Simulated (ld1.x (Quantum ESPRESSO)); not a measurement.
# Te: variants of one TM semilocal potential

Aim: generate and test one potential in full, then change one design choice at a time and see what happens to hardness, ghosts and transferability.

Program: ld1.x (Quantum ESPRESSO) 7.5. Reference atom: PBEsol, scalar-relativistic, spherical and spin-unpolarised. All values are calculated.

1 further run of the same task is left out (it didn't finish).

## (1) The atom and the settings

The settings as typed:

```json
{"element": "tellurium (Te, Z = 52)", "type": "norm-conserving Troullier–Martins (semilocal form)", "frozen core": "[Kr] 4d10", "valence charge": "6", "reference configuration": "5s2 5p4", "partial waves": "5s (bound): rc 1.65 bohr; 5d channel at 0.45 Ry: rc 2.35 bohr; 5p (bound): rc 2.40 bohr", "local potential": "the p channel", "core correction": "a·sin(br)/r model core inside 1.30 bohr"}
```

The outer shells as boxes (Hund's rule for the drawing; the calculation is spin-unpolarised):

```
[Kr] core
4d [↑↓][↑↓][↑↓][↑↓][↑↓]
5s [↑↓]
5p [↑↓][↑ ][↑ ]
```

The nodes and maxima of the atom's own shells, from an earlier all-electron run, set the scale for the radii.

All-electron outer shells of the reference configuration (PBEsol, scalar-relativistic, ld1.x):

| shell | level (eV) | outermost node (bohr) | outermost maximum (bohr) |
| --- | --- | --- | --- |
| 4p | -114.23 | 0.38 | 0.74 |
| 4d | -41.59 | 0.36 | 0.81 |
| 5s | -15.15 | 0.91 | 1.80 |
| 5p | -5.97 | 1.00 | 2.17 |

## (2) Generation of the first potential

Te.in reads:

```
 &input
   title='Te', zed=52., rel=1, dft='PBESOL', iswitch=3,
   config='[Kr] 4d10 5s2 5p4 5d-2',
   nld=3, rlderiv=2.60, eminld=-3.0, emaxld=5.0, deld=0.02
 /
 &inputp
   pseudotype=1, tm=.true., lloc=1,
   nlcc=.true., rcore=1.30,
   file_pseudopw='Te.pp', file_wfcaegen='ae.wfc', file_wfcncgen='nc.wfc'
 /
3
5S  1  0   2.00   0.00  1.65  1.65  0.0
5D  3  2  -2.00   0.45  2.35  2.35  0.0
5P  2  1   4.00   0.00  2.40  2.40  0.0
 &test
   configts(1)='5s2 5p4'
 /
```

On the command line:

```console
ld1.x < Te.in > Te.out
```

The output, Te.out (without the banner and most projector matrices):

```text
     Program LD1 v.7.5
     --------------------------- All-electron run ----------------------------

     Te
     scalar relativistic calculation

     atomic number is 52.00
     dft =PBESOL   lsd =0 sic =0 latt =0  beta=0.20 tr2=1.0E-14
     Exchange-correlation= PBESOL
                           (   1   4  10   8   0   0   0)
     mesh =1245 r(mesh) =  99.36066 a.u. xmin = -7.00 dx = 0.01250
     1 Ry =  13.60569312 eV, c = 137.03599908

     n l     nl                  e(Ry)          e(Ha)          e(eV)
     1 0     1S 1( 2.00)     -2323.5328     -1161.7664    -31613.2740
     2 0     2S 1( 2.00)      -356.3325      -178.1662     -4848.1500
     2 1     2P 1( 6.00)      -319.9262      -159.9631     -4352.8170
     3 0     3S 1( 2.00)       -70.8929       -35.4465      -964.5471
     3 1     3P 1( 6.00)       -59.0607       -29.5303      -803.5612
     4 0     4S 1( 2.00)       -12.0645        -6.0323      -164.1460
     4 1     4P 1( 6.00)        -8.3960        -4.1980      -114.2329
     3 2     3D 1(10.00)       -41.1590       -20.5795      -559.9963
     4 2     4D 1(10.00)        -3.0567        -1.5283       -41.5880
     5 0     5S 1( 2.00)        -1.1136        -0.5568       -15.1517
     5 1     5P 1( 4.00)        -0.4386        -0.2193        -5.9677

     final scf error:  2.9E-15 reached in  25 iterations

     Etot =  -13583.173909 Ry,   -6791.586954 Ha, -184808.495841 eV

     Ekin =   14230.995860 Ry,    7115.497930 Ha,  193622.562509 eV
     Encl =  -32864.785685 Ry,  -16432.392843 Ha, -447148.188587 eV
     Eh   =    5395.808825 Ry,    2697.904413 Ha,   73413.719024 eV
     Exc  =    -345.192909 Ry,    -172.596454 Ha,   -4696.588787 eV

     normalization and overlap integrals

     s(1S/1S) =  1.000000  <r> =   0.0278  <r2> =    0.0010  r(max) =   0.0178
     s(2S/2S) =  1.000000  <r> =   0.1199  <r2> =    0.0169  r(max) =   0.1014
     s(2P/2P) =  1.000000  <r> =   0.1048  <r2> =    0.0134  r(max) =   0.0810
     s(3S/3S) =  1.000000  <r> =   0.3223  <r2> =    0.1187  r(max) =   0.2934
     s(3P/3P) =  1.000000  <r> =   0.3204  <r2> =    0.1191  r(max) =   0.2861
     s(4S/4S) =  1.000000  <r> =   0.7647  <r2> =    0.6611  r(max) =   0.7038
     s(4P/4P) =  1.000000  <r> =   0.8213  <r2> =    0.7694  r(max) =   0.7399
     s(3D/3D) =  1.000000  <r> =   0.2969  <r2> =    0.1044  r(max) =   0.2372
     s(4D/4D) =  1.000000  <r> =   0.9725  <r2> =    1.1127  r(max) =   0.8076
     s(5S/5S) =  1.000000  <r> =   2.0831  <r2> =    4.9312  r(max) =   1.7972
     s(5P/5P) =  1.000000  <r> =   2.6634  <r2> =    8.2277  r(max) =   2.1679

     ------------------------ End of All-electron run ------------------------

     --------------------- Generating NC pseudopotential ---------------------

      Generating local pot.: lloc=1, matching radius rcloc =   2.4000

      Computing core charge for nlcc:

       r > 1.31 : true rho core
       r < 1.31 : rho core = a sin(br)/r    a=  11.84  b=   2.02

      Integrated core pseudo-charge :  10.31

      Wfc   5S  rcut= 1.647  Using Troullier-Martins method

      Wfc   5D  rcut= 2.337  Using Troullier-Martins method

     ------------------- End of pseudopotential generation -------------------

     [... the all-electron block is printed once more ...]


     Computing logarithmic derivative in   2.59874
     Computing logarithmic derivative in   2.59874
     Computing the partial wave expansion
     R is outside the sphere for l=    0 j= 0.00
       no projector for channel:   1
     R is outside the sphere for l=    2 j= 0.00

     ---------------------- Testing the pseudopotential ----------------------

     Te
     scalar relativistic calculation

     atomic number is 52.00   valence charge is  6.00
     dft =PBESOL   lsd =0 sic =0 latt =0  beta=0.20 tr2=1.0E-14
     mesh =1245 r(mesh) =  99.36066 xmin = -7.00 dx = 0.01250

     n l     nl             e AE (Ry)        e PS (Ry)    De AE-PS (Ry)
     1 0     5S   1( 2.00)       -1.11363       -1.11364        0.00000
     2 1     5P   1( 4.00)       -0.43862       -0.43862        0.00000

     eps = 8.3E-16  iter =  4

     Etot =  -13583.173909 Ry,   -6791.586954 Ha, -184808.495841 eV
     Etotps =   -31.416952 Ry,     -15.708476 Ha,    -427.449410 eV

     Ekin =       4.575263 Ry,       2.287631 Ha,      62.249618 eV
     Encl =     -29.480689 Ry,     -14.740344 Ha,    -401.105204 eV
     Ehrt =      13.162966 Ry,       6.581483 Ha,     179.091280 eV
     Ecxc =     -19.380995 Ry,      -9.690497 Ha,    -263.691866 eV
     (Ecc =     -15.036705 Ry,      -7.518352 Ha,    -204.584788 eV)
     Epseu=      -0.293498 Ry,      -0.146749 Ha,      -3.993238 eV

     ---------------------- End of pseudopotential test ----------------------
```

It took 1.9 s on 1 thread, shared host. This counts the later configuration tests of the new file too.

All-electron and pseudo partial waves u(r) = r·R(r), from the program's wave files:

```
r (bohr)    5s AE   5s PS
   0.120  -0.0757  0.0256
   0.240   0.2637  0.0527
   0.360   0.0247  0.0827
   0.480  -0.2883  0.1173
   0.600  -0.4017  0.1584
   0.720  -0.3223  0.2083
   0.840  -0.1353  0.2691
   0.960   0.0852  0.3426
   1.080   0.2938  0.4287
   1.200   0.4688  0.5236
   1.320   0.6034  0.6183
   1.440   0.6985  0.7005
   1.560   0.7589  0.7589
   1.680   0.7904  0.7904
   1.800   0.7988  0.7988
   1.920   0.7894  0.7894
   2.040   0.7668  0.7668
   2.160   0.7347  0.7347
   2.280   0.6964  0.6964
   2.400   0.6540  0.6540
   2.520   0.6097  0.6097
   2.640   0.5649  0.5649
   2.760   0.5205  0.5205
   2.880   0.4775  0.4775
   3.000   0.4362  0.4362
   3.120   0.3972  0.3972
```

## (3) Transferability test

Te.test.in reads:

```
 &input
   title='Te', zed=52., rel=1, dft='PBESOL', iswitch=2,
   config='[Kr] 4d10 5s2 5p4 5d-2'
 /
 &test
   file_pseudo='Te.pp', nconf=8,
   configts(1)='5s2 5p4',
   configts(2)='5s2 5p3',
   configts(3)='5s2 5p2',
   configts(4)='5s2 5p1',
   configts(5)='5s2 5p0',
   configts(6)='5s2 5p3.5',
   configts(7)='5s1 5p4',
   configts(8)='5s0 5p6'
 /
```

On the command line:

```console
ld1.x < Te.test.in > Te.test.out
```

Te.test.out, the pseudopotential blocks:

```text
     ---------------------- Testing the pseudopotential ----------------------

     Te
     scalar relativistic calculation

     atomic number is 52.00   valence charge is  6.00
     dft =PBESOL   lsd =0 sic =0 latt =0  beta=0.20 tr2=1.0E-14
     mesh =1245 r(mesh) =  99.36066 xmin = -7.00 dx = 0.01250

     n l     nl             e AE (Ry)        e PS (Ry)    De AE-PS (Ry)
     1 0     5S   1( 2.00)       -1.11363       -1.11364        0.00000
     2 1     5P   1( 4.00)       -0.43862       -0.43862        0.00000

     eps = 8.7E-15  iter = 16

     Etot =  -13583.173909 Ry,   -6791.586954 Ha, -184808.495841 eV
     Etotps =   -31.416951 Ry,     -15.708475 Ha,    -427.449393 eV

     Ekin =       4.575264 Ry,       2.287632 Ha,      62.249632 eV
     Encl =     -29.480688 Ry,     -14.740344 Ha,    -401.105198 eV
     Ehrt =      13.162966 Ry,       6.581483 Ha,     179.091276 eV
     Ecxc =     -19.380995 Ry,      -9.690497 Ha,    -263.691864 eV
     (Ecc =     -15.036705 Ry,      -7.518352 Ha,    -204.584788 eV)
     Epseu=      -0.293498 Ry,      -0.146749 Ha,      -3.993238 eV

     ---------------------- End of pseudopotential test ----------------------

     ---------------------- Testing the pseudopotential ----------------------

     Te
     [...]
     n l     nl             e AE (Ry)        e PS (Ry)    De AE-PS (Ry)
     1 0     5S   1( 2.00)       -1.72772       -1.72820        0.00048
     2 1     5P   1( 3.00)       -1.00816       -1.00842        0.00026

     eps = 1.1E-16  iter =  9

     Etot =  -13582.457072 Ry,   -6791.228536 Ha, -184798.742778 eV
     Etotps =   -30.699870 Ry,     -15.349935 Ha,    -417.693005 eV
     dEtot_ae =       0.716837 Ry
     dEtot_ps =       0.717081 Ry,   Delta E=      -0.000244 Ry

     [...]
     ---------------------- End of pseudopotential test ----------------------

     ---------------------- Testing the pseudopotential ----------------------

     Te
     [...]
     n l     nl             e AE (Ry)        e PS (Ry)    De AE-PS (Ry)
     1 0     5S   1( 2.00)       -2.41080       -2.41348        0.00268
     2 1     5P   1( 2.00)       -1.64323       -1.64510        0.00187

     eps = 3.9E-15  iter =  7

     Etot =  -13581.136391 Ry,   -6790.568195 Ha, -184780.773992 eV
     Etotps =   -29.377945 Ry,     -14.688973 Ha,    -399.707311 eV
     dEtot_ae =       2.037518 Ry
     dEtot_ps =       2.039005 Ry,   Delta E=      -0.001487 Ry

     [...]
     ---------------------- End of pseudopotential test ----------------------

     ---------------------- Testing the pseudopotential ----------------------

     Te
     [...]
     n l     nl             e AE (Ry)        e PS (Ry)    De AE-PS (Ry)
     1 0     5S   1( 2.00)       -3.14526       -3.15353        0.00827  !
     2 1     5P   1( 1.00)       -2.32733       -2.33387        0.00655  !

     eps = 9.3E-15  iter =  8

     Etot =  -13579.155171 Ry,   -6789.577586 Ha, -184753.818128 eV
     Etotps =   -27.392342 Ry,     -13.696171 Ha,    -372.691797 eV
     dEtot_ae =       4.018738 Ry
     dEtot_ps =       4.024609 Ry,   Delta E=      -0.005871 Ry

     [...]
     ---------------------- End of pseudopotential test ----------------------

     ---------------------- Testing the pseudopotential ----------------------

     Te
     [...]
     n l     nl             e AE (Ry)        e PS (Ry)    De AE-PS (Ry)
     1 0     5S   1( 2.00)       -3.91848       -3.93845        0.01997  !
     2 1     5P   1( 0.00)       -3.04816       -3.06534        0.01718  !

     eps = 1.3E-17  iter =  7

     Etot =  -13576.470756 Ry,   -6788.235378 Ha, -184717.294797 eV
     Etotps =   -24.696009 Ry,     -12.348004 Ha,    -336.006316 eV
     dEtot_ae =       6.703153 Ry
     dEtot_ps =       6.720942 Ry,   Delta E=      -0.017789 Ry

     [...]
     ---------------------- End of pseudopotential test ----------------------

     ---------------------- Testing the pseudopotential ----------------------

     Te
     [...]
     n l     nl             e AE (Ry)        e PS (Ry)    De AE-PS (Ry)
     1 0     5S   1( 2.00)       -1.41054       -1.41065        0.00011
     2 1     5P   1( 3.50)       -0.71383       -0.71387        0.00004

     eps = 2.7E-15  iter =  8

     Etot =  -13582.886740 Ry,   -6791.443370 Ha, -184804.588705 eV
     Etotps =   -31.129707 Ry,     -15.564853 Ha,    -423.541239 eV
     dEtot_ae =       0.287169 Ry
     dEtot_ps =       0.287244 Ry,   Delta E=      -0.000075 Ry

     [...]
     ---------------------- End of pseudopotential test ----------------------

     ---------------------- Testing the pseudopotential ----------------------

     Te
     [...]
     n l     nl             e AE (Ry)        e PS (Ry)    De AE-PS (Ry)
     1 0     5S   1( 1.00)       -1.78516       -1.78741        0.00225
     2 1     5P   1( 4.00)       -1.05345       -1.05412        0.00068

     eps = 4.0E-15  iter =  7

     Etot =  -13581.731441 Ry,   -6790.865720 Ha, -184788.870063 eV
     Etotps =   -29.973301 Ry,     -14.986651 Ha,    -407.807536 eV
     dEtot_ae =       1.442468 Ry
     dEtot_ps =       1.443650 Ry,   Delta E=      -0.001182 Ry

     [...]
     ---------------------- End of pseudopotential test ----------------------

     ---------------------- Testing the pseudopotential ----------------------

     Te
     [...]
     n l     nl             e AE (Ry)        e PS (Ry)    De AE-PS (Ry)
     1 0     5S   1( 0.00)       -1.22087       -1.22373        0.00287
     2 1     5P   1( 6.00)       -0.51712       -0.51733        0.00021

     eps = 9.6E-15  iter =  8

     Etot =  -13581.794612 Ry,   -6790.897306 Ha, -184789.729551 eV
     Etotps =   -30.034942 Ry,     -15.017471 Ha,    -408.646202 eV
     dEtot_ae =       1.379297 Ry
     dEtot_ps =       1.382009 Ry,   Delta E=      -0.002712 Ry

     [...]
     ---------------------- End of pseudopotential test ----------------------
```

Excitation and ionisation energies from 5s2 5p4, with the error of the potential.

| valence configuration | charge | ΔE all-electron (eV) | error AE − PS (meV) |
| --- | --- | --- | --- |
| 5s2 5p3 | +1 | 9.753 | -3.3 |
| 5s2 5p2 | +2 | 27.722 | -20 |
| 5s2 5p1 | +3 | 54.678 | -80 |
| 5s2 5p0 | +4 | 91.201 | -242 |
| 5s2 5p3.5 | +0.5 | 3.907 | -1.0 |
| 5s1 5p4 | +1 | 19.626 | -16 |
| 5s0 5p6 | 0 | 18.766 | -37 |

(Part 1 of 2 ends here.)
